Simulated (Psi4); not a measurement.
# TiHCl3O (SMILES Cl[Ti](Cl)(Cl)O) at B3LYP/6-31G(d) (Cartesian functions), part 2 of 2

Psi4 1.11. The steps go on from the part before.

## Step 3: The triplet: energy and forces at UB3LYP/6-31G(d) (Cartesian functions)

The input, cl3hoti.dat:

```
memory 2.2 GB

molecule molecule1 {
  0 3
  Cl
  Ti 1 R2
  Cl 2 R3 1 A3
  Cl 2 R4 3 A4 1 D4
  O 2 R5 3 A5 1 D5
  H 5 R6 2 A6 3 D6

  R2 = 2.178993
  R3 = 2.178883
  A3 = 108.52943
  R4 = 2.17971
  A4 = 110.27077
  D4 = -120.8943
  R5 = 1.744728
  A5 = 109.12654
  D5 = 118.83634
  R6 = 0.957836
  A6 = 146.86831
  D6 = -58.12783
  units angstrom
  symmetry c1
}

set globals {
  reference uks
  puream false
  e_convergence 1e-09
  d_convergence 1e-08
  scf_type pk
  dft_radial_points 99
  dft_spherical_points 590
  maxiter 100
}

E, wfn = gradient("b3lyp/6-31G*", return_wfn=True)
oeprop(wfn, "WIBERG_LOWDIN_INDICES", "MULLIKEN_CHARGES", "DIPOLE", title="B3LYP")
print_variables()
```

Launch:

```bash
psi4 cl3hoti.dat cl3hoti.out -n 1
```

cl3hoti.out:

```text
Psi4 1.11 release

gradient() will perform analytic gradient computation.

   => Loading Basis Set <=

    Name: 6-31G*
    Role: ORBITAL
    Keyword: BASIS

         ---------------------------------------------------------
                                   SCF
                              UKS Reference
                        1 Threads,   2098 MiB Core
         ---------------------------------------------------------

  ==> Geometry <==

    Molecular point group: c1
    Full point group: C1

    Geometry (in Angstrom), charge = 0, multiplicity = 3:

       Center              X                  Y                   Z               Mass
    ------------   -----------------  -----------------  -----------------  -----------------
         CL          -0.210995079839     0.129624685808    -2.085859811011    34.968852682000
         TI          -0.210995079839     0.129624685808     0.093133188989    47.947941980000
         CL          -0.210995079839    -1.936306210119     0.785564168178    34.968852682000
         CL           1.543604482317     1.179292560776     0.848588953970    34.968852682000
         O           -1.655007484633     0.924318405116     0.665292136554    15.994914619570
         H           -2.612638774106     0.932147272268     0.683480736201     1.007825032230

  Running in c1 symmetry.

  Rotational constants: A =      0.05330  B =      0.05219  C =      0.03794 [cm^-1]
  Rotational constants: A =   1597.97072  B =   1564.55103  C =   1137.40558 [MHz]
  Nuclear repulsion =  537.727189304694207

  Charge       = 0
  Multiplicity = 3
  Electrons    = 82
  Nalpha       = 42
  Nbeta        = 40

  ==> Algorithm <==

  SCF Algorithm Type is PK.
  DIIS enabled.
  MOM disabled.
  Fractional occupation disabled.
  Guess Type is SAD.
  Energy threshold   = 1.00e-09
  Density threshold  = 1.00e-08
  Integral threshold = 1.00e-12

  ==> Primary Basis <==

  Basis Set: 6-31G*
    Blend: 6-31G*
    Number of shells: 44
    Number of basis functions: 113
    Number of Cartesian functions: 113
    Spherical Harmonics?: false
    Max angular momentum: 3

  ==> DFT Potential <==

   => LibXC <=

    Version 7.1.2

   => Composite Functional: B3LYP <=

    B3LYP Hyb-GGA Exchange-Correlation Functional

    Deriv               =              1
    GGA                 =           TRUE
    Meta                =          FALSE

    Exchange Hybrid     =           TRUE
    MP2 Hybrid          =          FALSE

   => Exchange Functionals <=

    0.0800   Slater exchange
    0.7200         Becke 88

   => Exact (HF) Exchange <=

    0.2000               HF

   => Correlation Functionals <=

    0.1900   Vosko, Wilk & Nusair (VWN5_RPA)
    0.8100   Lee, Yang & Parr

   => LibXC Density Thresholds  <==

    XC_HYB_GGA_XC_B3LYP:  1.00E-15

   => Molecular Quadrature <=

    Radial Scheme          =       TREUTLER
    Pruning Scheme         =           NONE
    Nuclear Scheme         =       TREUTLER

    Blocking Scheme        =         OCTREE
    BS radius alpha        =              1
    Pruning alpha          =              1
    Radial Points          =             99
    Spherical Points       =            590
    Total Points           =         335535
    Total Blocks           =           2572
    Max Points             =            256
    Max Functions          =            109
    Weights Tolerance      =       1.00E-15

  ==> Integral Setup <==

  Using in-core PK algorithm.
   Calculation information:
      Number of atoms:                   6
      Number of AO shells:              44
      Number of primitives:            143
      Number of atomic orbitals:       113
      Number of basis functions:       113

      Integral cutoff                 1.00e-12
      Number of threads:                 1

  Performing in-core PK
  Using 41492922 doubles for integral storage.
  We computed 387367 shell quartets total.
  Whereas there are 490545 unique shell quartets.

  ==> DiskJK: Disk-Based J/K Matrices <==

    J tasked:                  Yes
    K tasked:                  Yes
    wK tasked:                  No
    Memory [MiB]:             1243
    Schwarz Cutoff:          1E-12

  Cached 33.4% of DFT collocation blocks in 0.248 [GiB].

  Minimum eigenvalue in the overlap matrix is 5.7460664301E-03.
  Reciprocal condition number of the overlap matrix is 9.4391689434E-04.
    Using symmetric orthogonalization.

  ==> Pre-Iterations <==

  SCF Guess: Superposition of Atomic Densities via on-the-fly atomic UHF (no occupation information).

   -------------------------
    Irrep   Nso     Nmo
   -------------------------
     A        113     113
   -------------------------
    Total     113     113
   -------------------------

  ==> Iterations <==

                        Total Energy        Delta E     RMS |[F,P]|

   @UKS iter SAD: -2305.31211851520720   -2.30531e+03   0.00000e+00
[... 1 line left out ...]
   @UKS iter   2: -2303.75936061848324    1.87431e+00   1.81347e-02 DIIS/ADIIS
[... 1 line left out ...]
   @UKS iter   4: -2305.93426125999622   -5.69984e-02   1.70556e-03 DIIS/ADIIS
[... 1 line left out ...]
   @UKS iter   6: -2305.95132618752132   -7.03099e-03   3.23906e-04 DIIS/ADIIS
[... 1 line left out ...]
   @UKS iter   8: -2305.95268569972131   -4.68326e-04   5.83933e-05 DIIS
[... 1 line left out ...]
   @UKS iter  10: -2305.95303336452616   -1.22280e-04   5.95394e-05 DIIS
[... 1 line left out ...]
   @UKS iter  12: -2305.95315550485066   -3.20638e-05   1.39485e-05 DIIS
[... 1 line left out ...]
   @UKS iter  14: -2305.95317451489109   -7.76544e-06   6.41476e-06 DIIS
[... 1 line left out ...]
   @UKS iter  16: -2305.95318467184461   -4.97192e-06   4.19434e-06 DIIS
[... 1 line left out ...]
   @UKS iter  18: -2305.95318645509315   -1.16725e-06   1.42138e-06 DIIS
[... 1 line left out ...]
   @UKS iter  20: -2305.95318671604537   -3.03853e-08   1.05988e-06 DIIS
[... 1 line left out ...]
   @UKS iter  22: -2305.95318682022116   -5.73300e-09   3.22951e-07 DIIS
[... 1 line left out ...]
   @UKS iter  24: -2305.95318683069172   -7.77072e-09   2.25457e-07 DIIS
[... 1 line left out ...]
   @UKS iter  26: -2305.95318687856798   -3.24094e-08   1.80263e-07 DIIS
[... 1 line left out ...]
   @UKS iter  28: -2305.95318694600019   -1.85360e-08   6.81015e-08 DIIS
[... 1 line left out ...]
   @UKS iter  30: -2305.95318695105789   -1.34787e-09   3.10069e-08 DIIS
[... 1 line left out ...]
   @UKS iter  32: -2305.95318695161950   -4.05635e-10   2.38475e-08 DIIS
[... 1 line left out ...]
   @UKS iter  34: -2305.95318695234982   -3.82897e-10   1.32384e-08 DIIS
[... 1 line left out ...]
   @UKS iter  36: -2305.95318695244350   -4.27463e-11   8.52366e-09 DIIS
[... 9 lines left out ...]
   @Spin Contamination Metric:   4.948991237E-03
[... 1 line left out ...]
   @S^2 Observed:                2.004948991E+00
[... 1 line left out ...]
   @S   Observed:                1.000000000E+00
[... 45 lines left out ...]
  @UKS Final Energy: -2305.95318695244350
[... 4 lines left out ...]
    One-Electron Energy =               -4247.8866632619583470
[... 1 line left out ...]
    DFT Exchange-Correlation Energy =    -109.5128833835085089
[... 1 line left out ...]
    VV10 Nonlocal Energy =                  0.0000000000000000
[... 24 lines left out ...]
 Dipole X            :          1.8758868           -2.6969168           -0.8210300
[... 1 line left out ...]
 Dipole Z            :         -0.7491431            0.7100349           -0.0391082
[... 90 lines left out ...]
    Pruning alpha          =              1
    Radial Points          =             99
    Spherical Points       =            590
    Total Points           =         335535
    Total Blocks           =           2572
    Max Points             =            256
    Max Functions          =            109
    Weights Tolerance      =       1.00E-15

  -Total Gradient:
     Atom            X                  Y                   Z
    ------   -----------------  -----------------  -----------------
       1       -0.001572101314     0.005347031629     0.049800750800
       2        0.011568091169    -0.027795150812    -0.020067107835
       3       -0.001601325369     0.048835172768    -0.010734653164
       4       -0.035714296870    -0.015566651389    -0.011202568351
       5        0.018682625875    -0.011520724158    -0.008264688241
       6        0.008648656801     0.000708597574     0.000473411342

	total time  =         12 seconds =       0.20 minutes

Properties will be evaluated at   0.000000,   0.000000,   0.000000 [a0]

Properties computed using the B3LYP density matrix

 Multipole Moments:

 ------------------------------------------------------------------------------------
     Multipole            Electronic (a.u.)      Nuclear  (a.u.)        Total (a.u.)
 ------------------------------------------------------------------------------------

 L = 1.  Multiply by 2.5417464519 to convert [e a0] to [Debye]
 Dipole X            :          1.8758868           -2.6969168           -0.8210300
 Dipole Y            :         -1.0328201            0.9690992           -0.0637209
 Dipole Z            :         -0.7491431            0.7100349           -0.0391082
 Magnitude           :                                                    0.8244272

 ------------------------------------------------------------------------------------
  Mulliken Charges: (a.u.)
   Center  Symbol    Alpha    Beta     Spin     Total
       1    CL     8.78870  8.37663  0.41207 -0.16533
       2    TI    11.02065 10.12170  0.89895  0.85765
       3    CL     8.78842  8.37758  0.41084 -0.16599
       4    CL     8.74625  8.48327  0.26298 -0.22952
       5     O     4.36815  4.35715  0.01101 -0.72530
       6     H     0.28783  0.28368  0.00416  0.42849

   Total alpha = 42.00000, Total beta = 40.00000, Total charge = -0.00000

  Wiberg Bond Indices using Orthogonal Lowdin Orbitals:

  Total Bond Index:
  Irrep: 1 Size: 6 x 6

                 1                   2                   3                   4                   5

    1     0.00000000000000     1.18250274416626     0.23867239238725     0.16365093158047     0.03399089383061
    2     1.18250274416626     0.00000000000000     1.17766908729982     1.23533206545227     1.41833118282951
    3     0.23867239238725     1.17766908729982     0.00000000000000     0.16180349717015     0.03345285852612
    4     0.16365093158047     1.23533206545227     0.16180349717015     0.00000000000000     0.04129872745117
    5     0.03399089383061     1.41833118282951     0.03345285852612     0.04129872745117     0.00000000000000
    6     0.00181478306291     0.04398521232203     0.00183996455541     0.00133295620063     0.82253104505475

                 6

    1     0.00181478306291
    2     0.04398521232203
    3     0.00183996455541
    4     0.00133295620063
    5     0.82253104505475
    6     0.00000000000000

  Alpha Contribution:
  Irrep: 1 Size: 6 x 6

                 1                   2                   3                   4                   5

    1     0.00000000000000     0.56739032113784     0.00659828491622     0.01083646673792     0.01259228700507
    2     0.56739032113784     0.00000000000000     0.56526209459859     0.60554432035848     0.71873412901775
    3     0.00659828491622     0.56526209459859     0.00000000000000     0.01100930942518     0.01262958208061
    4     0.01083646673792     0.60554432035848     0.01100930942518     0.00000000000000     0.01262464205057
    5     0.01259228700507     0.71873412901775     0.01262958208061     0.01262464205057     0.00000000000000
    6     0.00094039655981     0.02330867921287     0.00094956966377     0.00087265417675     0.41093242970019

                 6

    1     0.00094039655981
    2     0.02330867921287
    3     0.00094956966377
    4     0.00087265417675
    5     0.41093242970019
    6     0.00000000000000

  Beta Contribution:
  Irrep: 1 Size: 6 x 6

                 1                   2                   3                   4                   5

    1     0.00000000000000     0.61511242302842     0.23207410747103     0.15281446484256     0.02139860682555
    2     0.61511242302842     0.00000000000000     0.61240699270123     0.62978774509380     0.69959705381177
    3     0.23207410747103     0.61240699270123     0.00000000000000     0.15079418774498     0.02082327644551
    4     0.15281446484256     0.62978774509380     0.15079418774498     0.00000000000000     0.02867408540059
    5     0.02139860682555     0.69959705381177     0.02082327644551     0.02867408540059     0.00000000000000
    6     0.00087438650310     0.02067653310916     0.00089039489165     0.00046030202388     0.41159861535455

                 6

    1     0.00087438650310
    2     0.02067653310916
    3     0.00089039489165
    4     0.00046030202388
    5     0.41159861535455
    6     0.00000000000000

  Atomic Valences:

 #  #
 Irrep: 1
      1:    1.620631745027514
      2:    5.057820292069902
      3:    1.613437799938758
      4:    1.603418177854692
      5:    2.349604707692154
      6:    0.871503961195729

  Variable Map:
  ----------------------------------------------------------------------------
  "CURRENT ENERGY"              =>   -2305.953186952444
  "CURRENT REFERENCE ENERGY"    =>   -2305.953186952444
  "DD SOLVATION ENERGY"         =>       0.000000000000
  "DFT FUNCTIONAL TOTAL ENERGY" =>   -2305.953186952444
  "DFT TOTAL ENERGY"            =>   -2305.953186952444
  "DFT VV10 ENERGY"             =>       0.000000000000
  "DFT XC ENERGY"               =>    -109.512883383509
  "GRID ELECTRONS ALPHA"        =>      42.000001367592
  "GRID ELECTRONS BETA"         =>      40.000001313887
  "GRID ELECTRONS TOTAL"        =>      82.000002681479
  "NUCLEAR REPULSION ENERGY"    =>     537.727189304694
  "ONE-ELECTRON ENERGY"         =>   -4247.886663261958
  "PCM POLARIZATION ENERGY"     =>       0.000000000000
  "PE ENERGY"                   =>       0.000000000000
  "SCF ITERATION ENERGY"        =>   -2305.953186952444
  "SCF ITERATIONS"              =>      36.000000000000
  "SCF TOTAL ENERGY"            =>   -2305.953186952444
  "TWO-ELECTRON ENERGY"         =>    1513.719170388329
  "XC GRID RADIAL POINTS"       =>      99.000000000000
  "XC GRID SPHERICAL POINTS"    =>     590.000000000000
  "XC GRID TOTAL POINTS"        =>  335535.000000000000

  Array Variable Map:
  ----------------------------------------------------------------------------
  "B3LYP DIPOLE"                =>      -0.821030047583 ... -0.039108230972 1 by 3
  "CURRENT DIPOLE"              =>      -0.821030047583 ... -0.039108230972 1 by 3
  "CURRENT GRADIENT"            =>      -0.001572101314 ... 0.000473411342 6 by 3
  "DFT TOTAL GRADIENT"          =>      -0.001572101314 ... 0.000473411342 6 by 3
  "SCF DIPOLE"                  =>      -0.821030047583 ... -0.039108230972 1 by 3
  "SCF TOTAL ENERGIES"          =>   -2305.312118515207 ... -2305.953186952444 1 by 37
  "SCF TOTAL GRADIENT"          =>      -0.001572101314 ... 0.000473411342 6 by 3

    Psi4 run time: 0:00:59.20
```

Run time: 60 s. Hardware: 1 thread of Intel Xeon 6975P-C (Granite Rapids), shared host; peak memory 0.81 GiB.

## Step 4: Results

What follows sums up all 2 parts.

Level: B3LYP/6-31G* (Cartesian functions).

| quantity | value |
| --- | --- |
| singlet: total energy | -2306.10167 Eh |
| singlet: dipole moment | 2.99 D |
| singlet: HOMO energy | -8.96 eV |
| singlet: LUMO energy | -3.43 eV |
| singlet: HOMO–LUMO gap | 5.52 eV |
| triplet: total energy | -2305.95319 Eh |
| triplet: dipole moment | 2.10 D |
| triplet: HOMO energy (highest over α and β) | -4.96 eV |
| triplet: ⟨S²⟩ | 2.005 |
| triplet: largest force on an atom | 2.577 eV/Å |
| vertical energy of the triplet above the singlet | 4.041 eV |

**Reading.** At this shape the triplet lies 4.04 eV (390 kJ/mol) above the singlet. Mulliken charges (triplet) run from -0.73 on O5 to +0.86 on Ti2; they depend strongly on the basis.
